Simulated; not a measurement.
# BPdRu3: one candidate of a structure search, part 2 of 2

Aim: relax a trial structure of BPdRu3 and see where it ends.

DFT PBE, scalar-relativistic, plane waves, PAW.

## Step 4: Spin check on a coarse mesh

File input.yaml:

```yaml
crystal:
  lattice:
    - [4.6553787618, 0.0, 0.0]
    - [0.0, 4.6553787618, 0.0]
    - [0.0, 0.0, 4.6553787618]
  atoms:
    - { symbol: B, position: [0.5, 0.5, 0.5] }
    - { symbol: Ru, position: [0.0, 0.0, 0.5], spin: 1.0 }
    - { symbol: Ru, position: [0.5, 0.0, 0.0], spin: 1.0 }
    - { symbol: Ru, position: [0.0, 0.5, 0.0], spin: 1.0 }
    - { symbol: Pd, position: [0.0, 0.0, 0.0], spin: 1.0 }
basis:
  ecutwfc: 420
kpoints:
  mp_grid: { grid: [4, 4, 4] }
hamiltonian:
  xc: pbe
scf:
  occupations: { method: gaussian, width: 0.1 }
  lower_state_search: "off"
output:
  forces: true
  stress: true
  eigenvalues: true
  populations: true
magnetization:
  spin_polarized: true
```

Run with:

```sh
$ dft run input.yaml --threads 1 --pin off --max-ram 2560MiB --backend cpu --events-out ev --progress --plain --runs-dir out
```

Standard output, cut to the lines that bear on the results:

```text
[...]
SCF converged after 18 iterations
Magnetization: 5.7685 μB (37.3843 up, 31.6157 down)
Absolute magnetization: 6.5066 μB (∫|ρ↑−ρ↓|, with the PAW one-centre terms)
Spin contamination: 0.1757 ħ² per cell (⟨S²⟩ above its minimum at these occupations)
Per-site moments (μB) at R_I (Å): [(-0.25507672623931965, 1.3578880802275028), (1.558094126846966, 0.9601718696212499), (1.5580941268469646, 0.9601718696212499), (1.5580941268469648, 0.9601718696212499), (0.5440957021241656, 0.9601718696212499)]
Free energy (F): -24750.523519 eV
[...]
E sigma→0 (E₀):  -24750.513195 eV
Entropy (-TS):   -0.020649 eV (-4.130 meV/atom)
Fermi energy:    11.637939 eV
[...]
--- Forces (eV/Å), atoms counted from 1 ---
  atom   1  B      0.00000000     0.00000000    -0.00000000
  atom   2  Ru     0.00000000    -0.00000000    -0.00000000
  atom   3  Ru     0.00000000    -0.00000000     0.00000000
  atom   4  Ru     0.00000000    -0.00000000     0.00000000
  atom   5  Pd    -0.00000000     0.00000000    -0.00000000
[...]
--- Stress (GPa, compression-positive) ---
        3.795900      -0.000000       0.000000
        0.000000       3.795900      -0.000000
        0.000000       0.000000       3.795900
  P = ⅓ Tr σ = 3.7959 GPa (37.959 kbar)
--- Band table (eV; the first three rows and the last of 20) ---
[...]
--- Löwdin populations: 5 sites ---
  site symbol       q [e]    m [muB]
     0      B      3.4733    -0.3667
     1     Ru     16.0203     1.8972
     2     Ru     16.0203     1.8972
     3     Ru     16.0203     1.8972
     4     Pd     16.9146     0.5164
  spilling = 0.007989 (of n_electrons = 69.000000)
```

It took 11 s on 1 thread of Intel Xeon at 2.70GHz, shared host; peak memory 0.42 GiB.

By site:

| atom | moment in the atom's sphere (μB) | Löwdin electrons |
| --- | --- | --- |
| B1 | -0.26 | 3.47 |
| Ru2 | 1.56 | 16.02 |
| Ru3 | 1.56 | 16.02 |
| Ru4 | 1.56 | 16.02 |
| Pd5 | 0.54 | 16.91 |

The Löwdin counts miss 0.55 of the 69 electrons, which the atomic orbitals do not span, so they are no charges.

The same cell is solved with trial moments on Pd and Ru. The largest site moment that stays is 1.56 μB and the cell's total 5.77 μB. The workflow keeps spin only above 0.25 μB on a site, so spin is kept from here on.

## Step 5: Full relaxation

The end of the coarse run is made exact in the group found at a tolerance of 0.06 Å and reduced to its primitive cell.

File input.yaml:

```yaml
crystal:
  lattice:
    - [4.6553787618, 0.0, 0.0]
    - [0.0, 4.6553787618, 0.0]
    - [0.0, 0.0, 4.6553787618]
  atoms:
    - { symbol: B, position: [0.5, 0.5, 0.5], spin: -0.28 }
    - { symbol: Ru, position: [0.0, 0.0, 0.5], spin: 1.71 }
    - { symbol: Ru, position: [0.5, 0.0, 0.0], spin: 1.71 }
    - { symbol: Ru, position: [0.0, 0.5, 0.0], spin: 1.71 }
    - { symbol: Pd, position: [0.0, 0.0, 0.0], spin: 0.6 }
basis:
  ecutwfc: 420
kpoints:
  mp_grid: { grid: [8, 8, 8] }
hamiltonian:
  xc: pbe
scf:
  occupations: { method: gaussian, width: 0.1 }
output:
  forces: true
  stress: true
  eigenvalues: true
  populations: true
magnetization:
  spin_polarized: true
relax:
  adjacent_minimum: "off"
  f_tol: 0.01
  max_steps: 80
  cell: { stress_tol: 0.05 }
```

Run with:

```sh
$ dft run input.yaml --threads 1 --pin off --max-ram 2560MiB --backend cpu --events-out ev --progress --plain --runs-dir out
```

Standard output:

```text
Warning: RAYON_NUM_THREADS=1 ignored (pool sized by the plan → 1); use --threads N
[... 10 set-up lines as earlier in the session ...]
Crystal: 5 atoms, lattice volume = 100.894 Å³
Basis set: ecut = 420 eV, 1935 PW (Γ), exchange–correlation on 64×64×64 points (8 copies of the dense FFT grid, shifted against one another)
Bands: 46, of which v1, the nominal top of the filled ones, is band 35 counted from 1 (34 counted from 0)
[... 1 set-up line as earlier in the session ...]
Space group: Pm-3m (ITA 221), of the structure as read, at distance tolerance 4.7e-5 Å
Magnetic group: BNS 221.92 (UNI 1594), of the structure as read, at distance tolerance 4.7e-5 Å
k-points: 35 of 512
[... 7 set-up lines as earlier in the session ...]
Initial density: superposition of atomic densities (chi_scale 0.1, normalization cell)
Starting moments: Σ|m| = 6.01 μB on 5 of 5 sites
[... 2 set-up lines as earlier in the session ...]
SCF iter   1: F=—  HF=-24754.685520 eV  |F-HF|=—  |Δ(HF+E_count)|=         —  Δρ=8.85e-2 (↑8.85e-2 ↓6.50e-2)  dr2=3.70e1  dr2_m=2.84e-1  M=3.832 μB ∫|m|=4.213 μB  β_m=0.30  ethr=3.10e-3  ⟨swp⟩=6.4  Hψ=11283  notcnv=0
Mixer restart at iter 1: flushing history
preconditioner: auto → Kerker (q_TF=auto, 2.561 Å⁻¹)  [metal: Δε(μ)=0.011 eV  Ē_g=5.495 eV  σ=0.100 eV  W_gap=0.06  n_scr=26 (ndim 8)  ℏωp=22.5 eV  f_vac=0.000  D(μ)=9.21/eV (n_scr^D=122)]
spin=Collinear: Kerker preconditioning applied to the charge; magnetization (m = ρ↑ − ρ↓) channel mixes plain (no charge-response kernel on spin).
SCF iter   2: F=—  HF=-24750.830631 eV  |F-HF|=—  |Δ(HF+E_count)|=    3.85e0  Δρ=2.49e-2 (↑2.10e-2 ↓2.49e-2)  dr2=1.60e0  dr2_m=1.00e-1  M=4.838 μB ∫|m|=5.287 μB  β_m=0.31  ethr=3.10e-3  ⟨swp⟩=3.0  Hψ=7228  notcnv=0  defer=182
SCF iter   3: F=—  HF=-24750.550531 eV  |F-HF|=—  |Δ(HF+E_count)|=   2.80e-1  Δρ=1.76e-2 (↑1.42e-2 ↓1.76e-2)  dr2=6.32e-1  dr2_m=6.71e-2  M=4.914 μB ∫|m|=5.389 μB  β_m=0.58  ethr=2.32e-3  ⟨swp⟩=2.0  Hψ=4254  notcnv=0  defer=186
SCF iter   4: F=—  HF=-24750.465003 eV  |F-HF|=—  |Δ(HF+E_count)|=   8.55e-2  Δρ=5.14e-3 (↑5.14e-3 ↓4.45e-3)  dr2=2.50e-2  dr2_m=1.26e-2  M=5.072 μB ∫|m|=5.653 μB  β_m=0.79  ethr=9.16e-4  ⟨swp⟩=2.0  Hψ=4797  notcnv=0  defer=193
SCF iter   5: F=—  HF=-24750.500172 eV  |F-HF|=—  |Δ(HF+E_count)|=         —  Δρ=4.48e-3 (↑3.98e-3 ↓4.48e-3)  dr2=4.21e-3  dr2_m=1.47e-2  M=5.356 μB ∫|m|=6.091 μB  β_m=0.79  ethr=3.63e-5  ⟨swp⟩=2.1  Hψ=5806  notcnv=0  defer=188
Mixer restart at iter 5: flushing history
SCF iter   6: F=—  HF=-24750.500946 eV  |F-HF|=—  |Δ(HF+E_count)|=   7.73e-4  Δρ=2.11e-3 (↑1.81e-3 ↓2.11e-3)  dr2=1.03e-3  dr2_m=3.01e-3  M=5.402 μB ∫|m|=6.176 μB  β_m=0.90  ethr=6.09e-6  ⟨swp⟩=2.0  Hψ=5294  notcnv=0  defer=189
SCF iter   7: F=—  HF=-24750.501642 eV  |F-HF|=—  |Δ(HF+E_count)|=   6.96e-4  Δρ=5.23e-4 (↑2.83e-4 ↓5.23e-4)  dr2=3.69e-4  dr2_m=6.79e-5  M=5.440 μB ∫|m|=6.251 μB  β_m=0.88  ethr=1.50e-6  ⟨swp⟩=2.0  Hψ=5600  notcnv=0  defer=190
SCF iter   8: F=—  HF=-24750.501594 eV  |F-HF|=—  |Δ(HF+E_count)|=   4.80e-5  Δρ=2.35e-4 (↑9.91e-5 ↓2.35e-4)  dr2=7.42e-5  dr2_m=1.09e-5  M=5.443 μB ∫|m|=6.259 μB  β_m=0.94  ethr=5.35e-7  ⟨swp⟩=2.0  Hψ=5438  notcnv=0  defer=190
SCF iter   9: F=—  HF=-24750.500857 eV  |F-HF|=—  |Δ(HF+E_count)|=   7.36e-4  Δρ=8.02e-5 (↑3.74e-5 ↓8.02e-5)  dr2=1.07e-5  dr2_m=1.16e-6  M=5.444 μB ∫|m|=6.260 μB  β_m=0.97  ethr=1.08e-7  ⟨swp⟩=2.1  Hψ=4669  notcnv=0  defer=190
SCF iter  10: F=—  HF=-24750.500858 eV  |F-HF|=—  |Δ(HF+E_count)|=   1.15e-6  Δρ=3.11e-5 (↑1.59e-5 ↓3.11e-5)  dr2=1.40e-6  dr2_m=1.82e-7  M=5.444 μB ∫|m|=6.261 μB  β_m=0.94  ethr=1.55e-8  ⟨swp⟩=2.3  Hψ=5178  notcnv=0  defer=190
SCF iter  11: F=—  HF=-24750.500859 eV  |F-HF|=—  |Δ(HF+E_count)|=   2.84e-7  Δρ=1.50e-5 (↑5.57e-6 ↓1.50e-5)  dr2=4.42e-7  dr2_m=3.78e-8  M=5.445 μB ∫|m|=6.261 μB  β_m=0.97  ethr=2.03e-9  ⟨swp⟩=2.2  Hψ=5187  notcnv=0  defer=190
SCF iter  12: F=—  HF=-24750.500859 eV  |F-HF|=—  |Δ(HF+E_count)|=   8.99e-8  Δρ=2.07e-6 (↑2.07e-6 ↓1.80e-6)  dr2=1.77e-8  dr2_m=8.02e-10  M=5.445 μB ∫|m|=6.262 μB  β_m=0.99  ethr=6.41e-10  ⟨swp⟩=2.0  Hψ=4660  notcnv=0  defer=190
SCF iter  13: F=-24750.500859 eV  HF=-24750.500859 eV  |F-HF|=8.73e-11  |Δ(HF+E_count)|=   3.68e-9  Δρ=9.10e-7 (↑4.79e-7 ↓9.10e-7)  dr2=1.32e-9  dr2_m=1.14e-10  M=5.445 μB ∫|m|=6.262 μB  ethr=2.56e-11  ⟨swp⟩=7.7  Hψ=11605  notcnv=0
SCF 1 converged in 13 iterations: F = -24750.500859 eV  dr2 = 1.32e-9
relax step   1: F+E_penalty+E_count = -24750.50085881 eV  Δ(F+E_penalty+E_count) = +0.000e0 eV  max|allowed force component| = 2.924e-29 eV/Å  Δτ_max = 0.0000 Å  P = +3.676 GPa  Ω = 100.894 Å³  (13 SCF iters, dr2 threshold 1.00e-7 eV, accepted)
[... 19 lines left out ...]
relax step   2: F+E_penalty+E_count = -24750.54114479 eV  Δ(F+E_penalty+E_count) = -4.029e-2 eV  max|allowed force component| = 7.184e-29 eV/Å  Δτ_max = 0.0000 Å  P = -0.423 GPa  Ω = 105.249 Å³  energy of the carried Pulay correction = -1.671e-3 eV  (10 SCF iters, dr2 threshold 5.00e-7 eV, accepted)
[... 11 lines left out ...]
relax step   3: F+E_penalty+E_count = -24750.54198483 eV  Δ(F+E_penalty+E_count) = -8.400e-4 eV  max|allowed force component| = 1.185e-29 eV/Å  Δτ_max = 0.0000 Å  P = -0.030 GPa  Ω = 104.782 Å³  energy of the carried Pulay correction = -1.495e-3 eV  (7 SCF iters, dr2 threshold 4.48e-7 eV, accepted)
[... 13 lines left out ...]
relax step   4: F+E_penalty+E_count = -24750.54334690 eV  Δ(F+E_penalty+E_count) = -1.362e-3 eV  max|allowed force component| = 1.062e-29 eV/Å  Δτ_max = 0.0000 Å  P = -0.039 GPa  Ω = 104.782 Å³  stress off target by 3.87e-2 GPa  SCF on the basis re-selected at this cell (its energy is not comparable with the rows above)  (9 SCF iters)
basis re-selected at this cell: Δ(F+E_penalty+E_count) = -1.362e-3 eV, ΔP = -0.009 GPa vs the last step (what re-selecting the basis moved, of the pressure what is left beyond the Pulay correction that the steps carried, after the strain that the cell walked since its last selection, with what the two solves' SCF thresholds leave and, on support functions, any second-order correction that the steps lacked; it is no measure of the basis error at this ecutwfc). This SCF's stress stands 3.87e-2 GPa from its target on what of the cell is left free (relax.cell.stress_tol is 5.00e-2 GPa) and its largest allowed force component is 1.06e-29 eV/Å (relax.f_tol is 1.00e-2 eV/Å): within both
SCF converged after 9 iterations
Magnetization: 5.5877 μB (37.2939 up, 31.7061 down)
Absolute magnetization: 6.4936 μB (∫|ρ↑−ρ↓|, with the PAW one-centre terms)
Spin contamination: 0.2188 ħ² per cell (⟨S²⟩ above its minimum at these occupations)
Per-site moments (μB) at R_I (Å): [(-0.31091532498275054, 1.375110931167635), (1.555093679799711, 0.9723502643123826), (1.5550936797997112, 0.9723502643123826), (1.5550936797997106, 0.9723502643123826), (0.5277364513270816, 0.9723502643123826)]
Free energy (F): -24750.543347 eV
Harris-Foulkes:  -24750.543347 eV  (|F-HF|=7.28e-12)
Internal energy: -24750.510581 eV  (E = F + TS)
E sigma→0 (E₀):  -24750.526964 eV
Entropy (-TS):   -0.032766 eV (-6.553 meV/atom)
Fermi energy:    11.067613 eV
--- Per-component energies (eV) ---
  E_band       = -1019.247004
  E_kinetic    = 2085.271206
  E_local      = -10289.472566  (includes V_loc(G=0)·N_el)
  E_nonlocal   = 1275.763486
  E_hartree    = 3931.463568
  E_xc         = -757.669691
  E_vxc        = -947.239860  (∫ρ·V_xc dr)
  E_paw        = -14217.031106  (= ΣΔE_a)
  E_vpaw       = -1006.496313  (= ΣTr[D̂ρ^β])
  E_aug_tail   = -0.000360  (compensation charges beyond the density's cutoff)
  E_ewald      = -6778.835119
  E_smearing   = -0.032766  (= −TS)
  E_closure    = -0.000000  (closes the sum)
  Σ components = -24750.543347   (vs F -24750.543347, Δ=0.00e0)
--- Forces (eV/Å), atoms counted from 1 ---
  atom   1  B      0.00000000     0.00000000     0.00000000
  atom   2  Ru     0.00000000     0.00000000     0.00000000
  atom   3  Ru    -0.00000000    -0.00000000     0.00000000
  atom   4  Ru    -0.00000000    -0.00000000    -0.00000000
  atom   5  Pd    -0.00000000     0.00000000    -0.00000000
  max |Σ_I F_I| component: 2.05e-29 eV/Å
--- Stress (GPa, compression-positive) ---
       -0.038747      -0.000000      -0.000000
       -0.000000      -0.038747      -0.000000
       -0.000000      -0.000000      -0.038747
  P = ⅓ Tr σ = -0.0387 GPa (-0.387 kbar)
--- Band table (eV; the first three rows and the last of 70) ---
  k-point 0 ↑: bands = ["-75.0056", "-61.9454", "-61.9389", "-61.9389", "-40.8087", "-40.8087", "-40.8087", "-32.1025", "-32.1025", "-32.1025", "-31.9184", "-31.9184", "-31.9184", "-31.9145", "-31.9145", "-31.9145", "4.3446", "4.5540", "4.5540", "4.9954", "4.9954", "4.9954", "6.0502", "8.5231", "8.5231", "9.5493", "9.5493", "9.5493", "10.4047", "10.4047", "10.4047", "10.6216", "10.7601", "10.7647", "10.7647", "10.7647", "11.2833", "11.2833", "11.2833", "12.1549", "12.1549", "15.2518", "15.2518", "15.2518", "17.5152", "17.5152"]
[... 3 lines left out ...]
--- Relaxed structure (3 steps of the walk, 3 accepted, 1 SCFs on fresh bases) ---
  F+E_penalty+E_count = -24750.54334690 eV   max|allowed force component| = 1.062e-29 eV/Å   (the final SCF, on the basis selected at the relaxed cell)
  cell:  # Å, volume = 104.7819 Å³
    - [4.714425523938824, 4.172848212839011e-34, -3.851859888774472e-34]
    - [4.172848212839011e-34, 4.714425523938824, 0.0]
    - [-3.851859888774472e-34, 0.0, 4.714425523938824]
  atoms:
    - { symbol: B, position: [0.5, 0.5, 0.5] }
    - { symbol: Ru, position: [2.111593476598382e-36, -1.4867341825170869e-36, 0.5] }
    - { symbol: Ru, position: [0.5, -6.24859294107946e-37, -5.602186774920448e-37] }
    - { symbol: Ru, position: [1.0342498660740293e-36, 0.5, 8.618748882068974e-38] }
    - { symbol: Pd, position: [7.9292489736105e-36, -1.8099372656358263e-36, 9.480623772611806e-37] }
--- Löwdin populations: 5 sites ---
  site symbol       q [e]    m [muB]
     0      B      3.4498    -0.4526
     1     Ru     16.0220     1.8748
     2     Ru     16.0220     1.8748
     3     Ru     16.0220     1.8748
     4     Pd     16.9257     0.4995
  spilling = 0.008095 (of n_electrons = 69.000000)
```

Wall time 1.9 min (1 thread of Intel Xeon at 2.70GHz, shared host); peak memory 0.6 GiB.

The steps of the relaxation:

```
step  energy from step 1 (eV/cell)  largest force component (eV/Å)  pressure (GPa)  volume (Å³)
   1                        0.0000                          0.0000            3.68       100.89
   2                       -0.0403                          0.0000           -0.42       105.25
   3                       -0.0411                          0.0000           -0.03       104.78
   4                       -0.0425                          0.0000           -0.04       104.78
```

Step 1 is the start. Step 4 repeats the geometry before it on a plane-wave basis chosen anew for that cell, so its energy need not be comparable with the rows above.

|  | before | after | change |
| --- | --- | --- | --- |
| a (Å) | 4.655 | 4.714 | +1.3 % |
| b (Å) | 4.655 | 4.714 | +1.3 % |
| c (Å) | 4.655 | 4.714 | +1.3 % |
| volume (Å³/atom) | 20.18 | 20.96 | +3.9 % |
| shortest distance (Å) | 2.328 | 2.357 | +1.3 % |
| space group (0.01 Å) | Pm-3m | Pm-3m | same |

The run keeps the 48 symmetry operations of the start, so it could not have lowered the symmetry.

Site by site:

| atom | moment in the atom's sphere (μB) | Löwdin electrons |
| --- | --- | --- |
| B1 | -0.31 | 3.45 |
| Ru2 | 1.56 | 16.02 |
| Ru3 | 1.56 | 16.02 |
| Ru4 | 1.56 | 16.02 |
| Pd5 | 0.53 | 16.93 |

The Löwdin counts miss 0.56 of the 69 electrons, which the atomic orbitals do not span, so they are no charges.

## Step 6: What came out

The summary covers parts 1 to 2. Changes of volume or cell count from the first structure of part 1.

```
                              quantity                                                                      value
symmetry at the end (tolerance 0.05 Å)                                                space group Pm-3m (No. 221)
                     conventional cell  a = 4.714 Å, b = 4.714 Å, c = 4.714 Å, α = 90.00°, β = 90.00°, γ = 90.00°
                                volume                                                              20.96 Å³/atom
              energy over the elements                                                              +2.86 eV/atom
                       gap on the mesh                                                               none (metal)
                          total moment                                                               5.59 μB/cell
```

What this shows: The space group Pm-3m (No. 221) is kept, and the volume per atom grows by 106.5 % from the first guess. The formation energy is positive, so the separate elements lie lower. No finished test with a distortion of lower symmetry is shown, so the end may be a saddle point. Other magnetic orders were not searched.
